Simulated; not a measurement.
# CaTlH3: response at fixed volumes

This session takes CaTlH3 and sets out to find the volume at zero pressure and see how it responds at chosen volumes.

Program: an electronic-structure code. Level of theory: DFT LDA, scalar-relativistic, plane waves, PAW. These are calculated values, not measurements.

## Step 1: Starting point

Symmetry: Pm-3m, No. 221, cubic system. Conventional cell: a = 4.700 Å, b = 4.700 Å, c = 4.700 Å, α = 90.00°, β = 90.00°, γ = 90.00°. Tl (site symmetry m-3m) has 12 H at 3.32 Å as nearest neighbours. Ca (site symmetry m-3m) is surrounded by 6 H at 2.35 Å. Around H (site symmetry 4/mmm) lie 2 Ca at 2.35 Å and 4 Tl at 3.32 Å.

Coordinates:

```
Tl Ca H
1.0
     4.70000    0.00000    0.00000
     0.00000    4.70000    0.00000
     0.00000    0.00000    4.70000
Tl Ca H
1 1 3
Direct
  0.00000 0.00000 0.00000
  0.50000 0.50000 0.50000
  0.50000 0.50000 0.00000
  0.50000 0.00000 0.50000
  0.00000 0.50000 0.50000
```

This is a trial structure built by rule; it need not be a known or stable form of this composition.

The cell is the ideal cubic perovskite prototype; whether it is the stable structure of this composition wasn't checked.

## Step 2: Coarse point 1 of the search for the rest volume

Contents of input.yaml:

```yaml
crystal:
  lattice:
    - [4.7, 0.0, 0.0]
    - [0.0, 4.7, 0.0]
    - [0.0, 0.0, 4.7]
  atoms:
    - { symbol: Tl, position: [0.0, 0.0, 0.0] }
    - { symbol: Ca, position: [0.5, 0.5, 0.5] }
    - { symbol: H, position: [0.5, 0.5, 0.0] }
    - { symbol: H, position: [0.5, 0.0, 0.5] }
    - { symbol: H, position: [0.0, 0.5, 0.5] }
basis:
  ecutwfc: 420
kpoints:
  mp_grid: { grid: [4, 4, 4] }
hamiltonian:
  xc: lda
scf:
  occupations: { method: gaussian, width: 0.05 }
output:
  forces: true
  stress: true
  eigenvalues: true
```

On the command line:

```sh
$ dft run input.yaml --threads 1 --pin off --max-ram 1280MiB --backend cpu --events-out ev --progress --plain --runs-dir out
```

The program printed, shortened:

```text
[...]
SCF converged after 6 iterations
Free energy (F): -12965.837647 eV
[...]
E sigma→0 (E₀):  -12965.837647 eV
Fermi energy:    2.803365 eV
[...]
--- Forces (eV/Å), atoms counted from 1 ---
  atom   1  Tl     0.00000000     0.00000000     0.00000000
  atom   2  Ca     0.00000000     0.00000000     0.00000000
  atom   3  H      0.00000000     0.00000000     0.00000000
  atom   4  H      0.00000000    -0.00000000     0.00000000
  atom   5  H      0.00000000     0.00000000    -0.00000000
[...]
--- Stress (GPa, compression-positive) ---
       -5.799161       0.000000       0.000000
        0.000000      -5.799161       0.000000
        0.000000       0.000000      -5.799161
  P = ⅓ Tr σ = -5.7992 GPa (-57.992 kbar)
--- Band table (eV; the first three rows and the last of 10) ---
  k-point 0: bands = ["-36.9292", "-18.1636", "-18.1636", "-18.1636", "-8.2638", "-8.2638", "-8.2342", "-8.2342", "-8.2342", "-3.6494", "1.4420", "1.5091", "1.5091", "5.2950", "5.2950", "5.2950", "7.5390", "7.5390"]
[...]
```

It took 2.5 s on 1 thread of Arm Neoverse N1, shared host; peak memory 0.36 GiB.

## Step 3: Coarse point 2 of the search for the rest volume

Edit input.yaml of step 2 so:

```diff
@@ -2,5 +2,5 @@
   lattice:
-    - [4.7, 0.0, 0.0]
-    - [0.0, 4.7, 0.0]
-    - [0.0, 0.0, 4.7]
+    - [4.6230352797, 0.0, 0.0]
+    - [0.0, 4.6230352797, 0.0]
+    - [0.0, 0.0, 4.6230352797]
   atoms:
```

On the command line:

```sh
$ dft run input.yaml --threads 1 --pin off --max-ram 1280MiB --backend cpu --events-out ev --progress --plain --runs-dir out
```

The program printed, shortened:

```text
[...]
SCF converged after 6 iterations
Free energy (F): -12966.012408 eV
[...]
E sigma→0 (E₀):  -12966.012408 eV
Fermi energy:    3.158358 eV
[...]
--- Forces (eV/Å), atoms counted from 1 ---
  atom   1  Tl    -0.00000000     0.00000000     0.00000000
  atom   2  Ca    -0.00000000    -0.00000000    -0.00000000
  atom   3  H     -0.00000000     0.00000000     0.00000000
[...]
--- Stress (GPa, compression-positive) ---
       -5.335031       0.000000       0.000000
        0.000000      -5.335031       0.000000
        0.000000       0.000000      -5.335031
  P = ⅓ Tr σ = -5.3350 GPa (-53.350 kbar)
--- Band table (eV; the first three rows and the last of 10) ---
  k-point 0: bands = ["-36.4356", "-17.6797", "-17.6797", "-17.6797", "-7.8629", "-7.8629", "-7.8269", "-7.8269", "-7.8269", "-3.4281", "1.7855", "1.7855", "1.9247", "5.7105", "5.7105", "5.7105", "8.0053", "8.0053"]
[...]
```

Run time: 2.6 s. Hardware: 1 thread of Arm Neoverse N1, shared host; peak memory 0.36 GiB.

## Step 4: Coarse point 3 of the search for the rest volume

Edit input.yaml of step 3 so:

```diff
@@ -2,5 +2,5 @@
   lattice:
-    - [4.6230352797, 0.0, 0.0]
-    - [0.0, 4.6230352797, 0.0]
-    - [0.0, 0.0, 4.6230352797]
+    - [4.2916457863, 0.0, 0.0]
+    - [0.0, 4.2916457863, 0.0]
+    - [0.0, 0.0, 4.2916457863]
   atoms:
```

On the command line:

```sh
$ dft run input.yaml --threads 1 --pin off --max-ram 1280MiB --backend cpu --events-out ev --progress --plain --runs-dir out
```

The program printed, shortened:

```text
[...]
SCF converged after 7 iterations
Free energy (F): -12966.462447 eV
[...]
E sigma→0 (E₀):  -12966.461407 eV
Entropy (-TS):   -0.002080 eV (-0.416 meV/atom)
Fermi energy:    5.019458 eV
[...]
--- Forces (eV/Å), atoms counted from 1 ---
  atom   1  Tl    -0.00000000     0.00000000     0.00000000
  atom   2  Ca     0.00000000    -0.00000000    -0.00000000
  atom   3  H     -0.00000000    -0.00000000     0.00000000
[...]
--- Stress (GPa, compression-positive) ---
       -1.329098       0.000000       0.000000
        0.000000      -1.329098       0.000000
        0.000000       0.000000      -1.329098
  P = ⅓ Tr σ = -1.3291 GPa (-13.291 kbar)
--- Band table (eV; the first three rows and the last of 10) ---
  k-point 0: bands = ["-34.0047", "-15.2997", "-15.2997", "-15.2997", "-5.8997", "-5.8997", "-5.8161", "-5.8161", "-5.8161", "-2.3642", "3.2090", "3.2090", "4.5207", "7.8492", "7.8492", "7.8492", "10.3369", "10.3369"]
[...]
```

Wall time 2.2 s (1 thread of Arm Neoverse N1, shared host); peak memory 0.35 GiB.

## Step 5: Seeking zero pressure, try 4

Edit input.yaml of step 4 so:

```diff
@@ -2,5 +2,5 @@
   lattice:
-    - [4.2916457863, 0.0, 0.0]
-    - [0.0, 4.2916457863, 0.0]
-    - [0.0, 0.0, 4.2916457863]
+    - [4.2314134759, 0.0, 0.0]
+    - [0.0, 4.2314134759, 0.0]
+    - [0.0, 0.0, 4.2314134759]
   atoms:
```

On the command line:

```sh
$ dft run input.yaml --threads 1 --pin off --max-ram 1280MiB --backend cpu --events-out ev --progress --plain --runs-dir out
```

The program printed, shortened:

```text
[...]
SCF converged after 6 iterations
Free energy (F): -12966.484134 eV
[...]
E sigma→0 (E₀):  -12966.483819 eV
Entropy (-TS):   -0.000629 eV (-0.126 meV/atom)
Fermi energy:    5.410222 eV
[...]
--- Forces (eV/Å), atoms counted from 1 ---
  atom   1  Tl    -0.00000000     0.00000000     0.00000000
  atom   2  Ca     0.00000000    -0.00000000    -0.00000000
  atom   3  H      0.00000000    -0.00000000     0.00000000
[...]
--- Stress (GPa, compression-positive) ---
       -0.704668       0.000000       0.000000
        0.000000      -0.704668      -0.000000
        0.000000      -0.000000      -0.704668
  P = ⅓ Tr σ = -0.7047 GPa (-7.047 kbar)
--- Band table (eV; the first three rows and the last of 10) ---
  k-point 0: bands = ["-33.5133", "-14.8193", "-14.8193", "-14.8193", "-5.4896", "-5.4896", "-5.3924", "-5.3924", "-5.3924", "-2.1464", "3.4831", "3.4831", "5.0787", "8.3124", "8.3124", "8.3124", "10.8163", "10.8163"]
[...]
```

Run time: 2.1 s. Hardware: 1 thread of Arm Neoverse N1, shared host; peak memory 0.34 GiB.

## Step 6: Seeking zero pressure, try 5

Edit input.yaml of step 5 so:

```diff
@@ -2,5 +2,5 @@
   lattice:
-    - [4.2314134759, 0.0, 0.0]
-    - [0.0, 4.2314134759, 0.0]
-    - [0.0, 0.0, 4.2314134759]
+    - [4.1756751055, 0.0, 0.0]
+    - [0.0, 4.1756751055, 0.0]
+    - [0.0, 0.0, 4.1756751055]
   atoms:
```

On the command line:

```sh
$ dft run input.yaml --threads 1 --pin off --max-ram 1280MiB --backend cpu --events-out ev --progress --plain --runs-dir out
```

The program printed, shortened:

```text
[...]
SCF converged after 6 iterations
Free energy (F): -12966.485773 eV
[...]
E sigma→0 (E₀):  -12966.485773 eV
Entropy (-TS):   -0.000000 eV (-0.000 meV/atom)
Fermi energy:    5.809469 eV
[...]
--- Forces (eV/Å), atoms counted from 1 ---
  atom   1  Tl    -0.00000000    -0.00000000    -0.00000000
  atom   2  Ca     0.00000000    -0.00000000     0.00000000
  atom   3  H      0.00000000    -0.00000000    -0.00000000
[...]
--- Stress (GPa, compression-positive) ---
        0.616928      -0.000000       0.000000
        0.000000       0.616928      -0.000000
        0.000000      -0.000000       0.616928
  P = ⅓ Tr σ = 0.6169 GPa (6.169 kbar)
--- Band table (eV; the first three rows and the last of 10) ---
  k-point 0: bands = ["-33.0261", "-14.3426", "-14.3426", "-14.3426", "-5.1042", "-5.1042", "-4.9921", "-4.9921", "-4.9921", "-1.9317", "3.7866", "3.7866", "5.6456", "8.7633", "8.7633", "8.7633", "11.2934", "11.2934"]
[...]
```

Wall time 2 s (1 thread of Arm Neoverse N1, shared host); peak memory 0.34 GiB.

Symmetry fixes shape and atoms, so only the volume is sought, on a coarse mesh:

```csv
try,volume (Å³/atom),pressure (GPa)
1,20.765,-5.80
2,19.761,-5.34
3,15.809,-1.33
4,15.153,-0.70
5,14.562,0.62
```

## Step 7: Single point at 1.000 V0

Contents of input.yaml:

```yaml
crystal:
  lattice:
    - [4.2004, 0.0, 0.0]
    - [0.0, 4.2004, 0.0]
    - [0.0, 0.0, 4.2004]
  atoms:
    - { symbol: Tl, position: [0.0, 0.0, 0.0] }
    - { symbol: Ca, position: [0.5, 0.5, 0.5] }
    - { symbol: H, position: [0.5, 0.5, 0.0] }
    - { symbol: H, position: [0.5, 0.0, 0.5] }
    - { symbol: H, position: [0.0, 0.5, 0.5] }
basis:
  ecutwfc: 420
kpoints:
  mp_grid: { grid: [8, 8, 8] }
hamiltonian:
  xc: lda
scf:
  occupations: { method: fermi_dirac, width: 0.15 }
output:
  forces: true
  stress: true
  eigenvalues: true
```

On the command line:

```sh
$ dft run input.yaml --threads 1 --pin off --max-ram 1280MiB --backend cpu --events-out ev --progress --plain --runs-dir out
```

The program printed, shortened:

```text
Warning: RAYON_NUM_THREADS=1 ignored (pool sized by the plan → 1); use --threads N
[...]
Pseudopotentials: kind: paw
Pseudopotential: Tl, paw, valence charge 13, recommended cutoff 420 eV (normal), Tl.paw
Pseudopotential: Ca, paw, valence charge 10, recommended cutoff 420 eV (normal), Ca.paw
Pseudopotential: H, paw, valence charge 1, recommended cutoff 420 eV (normal), H.paw
Functional definition: SPW92
[...]
Crystal: 5 atoms, lattice volume = 74.109 Å³
[...]
  atom   5  H      0.00000000    -0.00000000     0.00000000
[...]
--- Stress (GPa, compression-positive) ---
        0.616502       0.000000       0.000000
        0.000000       0.616502       0.000000
       -0.000000       0.000000       0.616502
  P = ⅓ Tr σ = 0.6165 GPa (6.165 kbar)
--- Band table (eV; the first three rows and the last of 35) ---
  k-point 0: bands = ["-33.2356", "-14.5472", "-14.5472", "-14.5472", "-5.2810", "-5.2810", "-5.1754", "-5.1754", "-5.1754", "-2.0242", "3.6802", "3.6802", "5.4072", "8.5599", "8.5599", "8.5599", "11.0878", "11.0878"]
[...]
```

Run time: 5 s. Hardware: 1 thread of Arm Neoverse N1, shared host; peak memory 0.38 GiB.

## Step 8: Phonons at Γ at 1.000 V0

Edit input.yaml of step 7 so:

```diff
@@ -20,4 +20,5 @@
 output:
-  forces: true
-  stress: true
   eigenvalues: true
+phonons:
+  method: dfpt
+  eigenvectors: true
```

On the command line:

```sh
$ dft run input.yaml --threads 1 --pin off --max-ram 1280MiB --backend cpu --events-out ev --progress --plain --runs-dir out
```

The program printed:

```text
Warning: RAYON_NUM_THREADS=1 ignored (pool sized by the plan → 1); use --threads N
zone centre: on kpoints.mp_grid the ground state, and the responses unless they are solved on pairs of k-points, stand on 125 of the mesh's 512 k-points, reduced under 8 symmetry operations, with k and −k counted as one. Each operation leaves every solved displacement unchanged or reverses it
Engine: dft, aarch64-unknown-linux-gnu
[... 5 set-up lines as earlier in the session ...]
  exchange = slater_x
  correlation = pw_c
Crystal: 5 atoms, lattice volume = 74.109 Å³
Basis set: ecut = 420 eV, 1419 PW (Γ), exchange–correlation on 60×60×60 points (8 copies of the dense FFT grid, shifted against one another)
Bands: 18, of which v1, the nominal top of the filled ones, is band 13 counted from 1 (12 counted from 0)
Symmetry: 48 space group operations
k-points: 125 of 512 (irreducible under 8 space group operations)
Non-local potential: Tl, projectors of the file, l = 0: 2, l = 1: 2, l = 2: 2, l = 3: 1
Non-local potential: Ca, projectors of the file, l = 0: 3, l = 1: 2, l = 2: 2
Non-local potential: H, projectors of the file, l = 0: 2, l = 1: 1
PAW form: soft (Blöchl's): semilocal exchange-correlation on the pseudo side does not see the compensation charge
PAW frozen core: Tl, regenerated for the run's functional, and the local potential with it (the file was generated under x = pbe(κ = 0.804, μ = 0.2195149727645171), c = pbe(β = 0.06672455060314922))
PAW frozen core: Ca, regenerated for the run's functional, and the local potential with it (the file was generated under x = pbe(κ = 0.804, μ = 0.2195149727645171), c = pbe(β = 0.06672455060314922))
PAW one-centre angular grid: Tl, 590 points (default); XC on 64 Gauss nodes
PAW one-centre angular grid: Ca, 110 points (default); XC on 64 Gauss nodes
PAW one-centre angular grid: H, 110 points (default); XC on 64 Gauss nodes
Initial density: superposition of atomic densities (neutral atoms: chi_scale 0, normalization atom), corrected by the library's trained network
Initial wavefunctions: pseudopotential atomic-orbital guess
Functional: x = slater, c = lda
SCF iter   1: F=—  HF=-12966.524884 eV  |F-HF|=—  |Δ(HF+E_count)|=         —  Δρ=1.31e-2  dr2=1.11e-1  ethr=1.77e-3  ⟨swp⟩=5.8  Hψ=11728  notcnv=0
preconditioner: auto → Kerker (q_TF=auto, 2.291 Å⁻¹)  [metal: Δε(μ)=0.106 eV  Ē_g=14.505 eV  σ=0.150 eV  W_gap=0.17  n_scr=18 (ndim 8)  ℏωp=21.1 eV  f_vac=0.000  D(μ)=0.30/eV (n_scr^D=0)]
SCF iter   2: F=—  HF=-12966.496410 eV  |F-HF|=—  |Δ(HF+E_count)|=   2.85e-2  Δρ=6.28e-3  dr2=2.72e-2  ethr=4.25e-4  ⟨swp⟩=1.0  Hψ=3254  notcnv=0
SCF iter   3: F=—  HF=-12966.487416 eV  |F-HF|=—  |Δ(HF+E_count)|=   8.99e-3  Δρ=6.73e-4  dr2=1.96e-4  ethr=1.05e-4  ⟨swp⟩=2.0  Hψ=2625  notcnv=0
SCF iter   4: F=—  HF=-12966.487501 eV  |F-HF|=—  |Δ(HF+E_count)|=   8.53e-5  Δρ=8.48e-5  dr2=7.05e-6  ethr=7.53e-7  ⟨swp⟩=2.1  Hψ=2720  notcnv=0
SCF iter   5: F=—  HF=-12966.487501 eV  |F-HF|=—  |Δ(HF+E_count)|=   5.55e-7  Δρ=2.71e-5  dr2=1.03e-6  ethr=2.71e-8  ⟨swp⟩=2.6  Hψ=3525  notcnv=0
SCF iter   6: F=—  HF=-12966.487502 eV  |F-HF|=—  |Δ(HF+E_count)|=   1.43e-6  Δρ=1.06e-5  dr2=2.38e-7  ethr=3.95e-9  ⟨swp⟩=2.0  Hψ=3276  notcnv=0
SCF iter   7: F=—  HF=-12966.487502 eV  |F-HF|=—  |Δ(HF+E_count)|=   9.87e-8  Δρ=2.66e-6  dr2=1.13e-8  ethr=9.15e-10  ⟨swp⟩=2.9  Hψ=3472  notcnv=0
SCF iter   8: F=—  HF=-12966.487502 eV  |F-HF|=—  |Δ(HF+E_count)|=   2.05e-9  Δρ=5.61e-7  dr2=1.56e-10  ethr=4.35e-11  ⟨swp⟩=2.8  Hψ=3542  notcnv=0
SCF iter   9: F=-12966.487502 eV  HF=-12966.487502 eV  |F-HF|=9.09e-12  |Δ(HF+E_count)|=  5.09e-11  Δρ=9.32e-8  dr2=5.08e-12  ethr=1.00e-12  ⟨swp⟩=5.1  Hψ=9130  notcnv=0
SCF 1 converged in 9 iterations: F = -12966.487502 eV  dr2 = 5.08e-12
DFPT response loops at Γ: preconditioner auto → Kerker (q_TF=auto, 2.291 Å⁻¹) (partly filled bands, converged f_vac=0.000); β = 1.00, the filter's whole step (`scf.mixing.beta` (0.50) is not read by the response loops under this deck's `scf.mixing.preconditioner`; to damp them name `kerker` or `kerker_dos`, under which they read `scf.mixing.beta`, and type it under 1.00, their step now; both keys bind the ground state too); Broyden in place of MSR1
SCF converged after 9 iterations
Free energy (F): -12966.487502 eV
Harris-Foulkes:  -12966.487502 eV  (|F-HF|=9.09e-12)
Internal energy: -12966.468031 eV  (E = F + TS)
E sigma→0 (E₀):  -12966.477767 eV
Entropy (-TS):   -0.019470 eV (-3.894 meV/atom)
Fermi energy:    5.647028 eV
--- Per-component energies (eV) ---
  E_band       = -185.349704
  E_kinetic    = 650.614310
  E_local      = -1781.317400  (includes V_loc(G=0)·N_el)
  E_nonlocal   = 392.914306
  E_hartree    = 620.269110
  E_xc         = -390.760301
  E_vxc        = -347.683202  (∫ρ·V_xc dr)
  E_paw        = -10684.362955  (= ΣΔE_a)
  E_vpaw       = -340.412649  (= ΣTr[D̂ρ^β])
  E_aug_tail   = -0.003312  (compensation charges beyond the density's cutoff)
  E_ewald      = -1773.963395
  E_core_change = 0.141605  (= ΣΔE_core)
  E_smearing   = -0.019470  (= −TS)
  E_closure    = 0.000000  (closes the sum)
  Σ components = -12966.487502   (vs F -12966.487502, Δ=0.00e0)
--- Band table (eV; the first three rows and the last of 125) ---
  k-point 0: bands = ["-33.2355", "-14.5471", "-14.5471", "-14.5471", "-5.2811", "-5.2811", "-5.1755", "-5.1755", "-5.1755", "-2.0242", "3.6803", "3.6803", "5.4072", "8.5598", "8.5598", "8.5598", "11.0879", "11.0879"]
  k-point 1: bands = ["-33.2350", "-14.5606", "-14.5465", "-14.5465", "-5.2785", "-5.2662", "-5.1799", "-5.1799", "-5.1749", "-1.8884", "3.5471", "3.6895", "5.0888", "8.5254", "8.5254", "9.0477", "11.0906", "11.2118"]
  k-point 2: bands = ["-33.2337", "-14.5928", "-14.5452", "-14.5452", "-5.2721", "-5.2306", "-5.1902", "-5.1902", "-5.1734", "-1.4945", "2.7896", "3.7125", "5.0893", "8.4360", "8.4360", "9.8334", "11.0971", "11.6106"]
  k-point 124: bands = ["-33.2251", "-14.6249", "-14.6249", "-14.6249", "-5.2545", "-5.2545", "-5.2545", "-5.1102", "-5.1102", "1.3158", "4.4264", "4.4264", "4.4264", "5.5162", "5.5162", "5.5162", "11.0395", "11.2806"]
--- Phonons (Γ-DFPT): 4 representative perturbations + reference, on 125 of 512 k-points (Σ response iterations 12) ---
  k mesh reduced under 8 symmetry operations, with k and −k counted as one. Each operation leaves every solved displacement unchanged or reverses it
  ASR residual: 2.332e-5 → 0.000e0 eV/Å²; symmetrization residual: 1.212e-6 eV/Å²
  ASR residual per site (eV/Å²): 1.42e-5 2.33e-5 1.47e-5 1.47e-5 1.47e-5
  Γ frequencies (cm⁻¹): -432.83 -432.83 -432.83 -286.67 -286.67 -286.67 0.00 0.00 0.00 100.90 100.90 100.90 1439.02 1439.02 1439.02
  non-analytic LO–TO correction: not included (Born effective charges unavailable; polar crystals: no LO–TO splitting at Γ)
```

Wall time 2 min (1 thread of Arm Neoverse N1, shared host); peak memory 0.77 GiB.

The optical modes at Γ, the three translations left out (i: imaginary):

```csv
cm⁻¹,modes
433i,3
287i,3
101,3
1439,3
```

Displacements in the most unstable mode (433i cm⁻¹), eigenvector over the root of the mass, scaled so that the longest move is 1. It is one member of a degenerate level, so its direction within the level is arbitrary.

```csv
atom,x,y,z
Tl1,0.00,-0.01,0.00
Ca2,0.00,0.00,0.00
H3,-0.02,0.92,0.01
H4,-0.02,0.03,0.40
H5,0.00,0.92,0.40
```

Displacements in the highest mode (1439 cm⁻¹), eigenvector over the root of the mass, scaled so that the longest move is 1. It is one member of a degenerate level, so its direction within the level is arbitrary.

```csv
atom,x,y,z
Tl1,0.00,0.00,0.00
Ca2,0.00,0.01,-0.02
H3,0.00,0.01,1.00
H4,0.00,-0.46,-0.02
H5,0.00,0.01,-0.02
```

## Step 9: Single point at 0.944 V0

Edit input.yaml of step 8 so:

```diff
@@ -2,5 +2,5 @@
   lattice:
-    - [4.2004, 0.0, 0.0]
-    - [0.0, 4.2004, 0.0]
-    - [0.0, 0.0, 4.2004]
+    - [4.1204, 0.0, 0.0]
+    - [0.0, 4.1204, 0.0]
+    - [0.0, 0.0, 4.1204]
   atoms:
@@ -14,3 +14,3 @@
 kpoints:
-  mp_grid: { grid: [8, 8, 8] }
+  mp_grid: { grid: [10, 10, 10] }
 hamiltonian:
@@ -20,5 +20,4 @@
 output:
+  forces: true
+  stress: true
   eigenvalues: true
-phonons:
-  method: dfpt
-  eigenvectors: true
```

On the command line:

```sh
$ dft run input.yaml --threads 1 --pin off --max-ram 1280MiB --backend cpu --events-out ev --progress --plain --runs-dir out
```

The program printed, shortened:

```text
Warning: RAYON_NUM_THREADS=1 ignored (pool sized by the plan → 1); use --threads N
[...]
[... 5 set-up lines as earlier in the session ...]
[...]
Crystal: 5 atoms, lattice volume = 69.955 Å³
[...]
  atom   5  H      0.00000000    -0.00000000     0.00000000
[...]
--- Stress (GPa, compression-positive) ---
        2.742547       0.000000       0.000000
       -0.000000       2.742547       0.000000
        0.000000       0.000000       2.742547
  P = ⅓ Tr σ = 2.7425 GPa (27.425 kbar)
--- Band table (eV; the first three rows and the last of 56) ---
  k-point 0: bands = ["-32.5160", "-13.8431", "-13.8431", "-13.8431", "-4.7108", "-4.7108", "-4.5814", "-4.5814", "-4.5814", "-1.7037", "4.1290", "4.1290", "6.2555", "9.2347", "9.2347", "9.2347", "11.7953", "11.7953"]
[...]
```

Run time: 7.3 s. Hardware: 1 thread of Arm Neoverse N1, shared host; peak memory 0.4 GiB.

## Step 10: Changed: occupations.method cold, mixing.algorithm anderson, mixing.beta 0.2, mixing.ndim 2

Edit input.yaml of step 9 so:

```diff
@@ -18,6 +18,7 @@
 scf:
-  occupations: { method: fermi_dirac, width: 0.15 }
+  occupations: { method: cold, width: 0.15 }
+  mixing: { algorithm: anderson, beta: 0.2, ndim: 2 }
 output:
   forces: true
+  eigenvalues: true
   stress: true
-  eigenvalues: true
```

On the command line:

```sh
$ dft run input.yaml --threads 1 --pin off --max-ram 1280MiB --backend cpu --events-out ev --progress --plain --runs-dir out
```

The program printed, shortened:

```text
Warning: RAYON_NUM_THREADS=1 ignored (pool sized by the plan → 1); use --threads N
[...]
[... 5 set-up lines as earlier in the session ...]
[...]
Crystal: 5 atoms, lattice volume = 69.955 Å³
[...]
  atom   5  H      0.00000000    -0.00000000     0.00000000
[...]
--- Stress (GPa, compression-positive) ---
        2.895718       0.000000       0.000000
        0.000000       2.895718       0.000000
        0.000000       0.000000       2.895718
  P = ⅓ Tr σ = 2.8957 GPa (28.957 kbar)
--- Band table (eV; the first three rows and the last of 56) ---
  k-point 0: bands = ["-32.5140", "-13.8410", "-13.8410", "-13.8410", "-4.7099", "-4.7099", "-4.5803", "-4.5803", "-4.5803", "-1.7021", "4.1361", "4.1361", "6.2601", "9.2351", "9.2351", "9.2351", "11.7973", "11.7973"]
[...]
```

Run time: 11 s. Hardware: 1 thread of Arm Neoverse N1, shared host; peak memory 0.39 GiB.

```csv
run,ending,energy change,pressure (GPa),gap (eV),force (eV/Å),cycles,time
step 9,converged,0,2.7,0.00,0.00,7,7.3 s
variant,converged,-0.3 meV/atom (σ→0),2.9,0.00,0.00,17,11 s
```

Changing the smearing and mixing hardly moves the energy: -0.3 meV/atom. Cost: 17 SCF cycles against 7, 11 s against 7.3 s.

(Continued in part 2 of 2.)
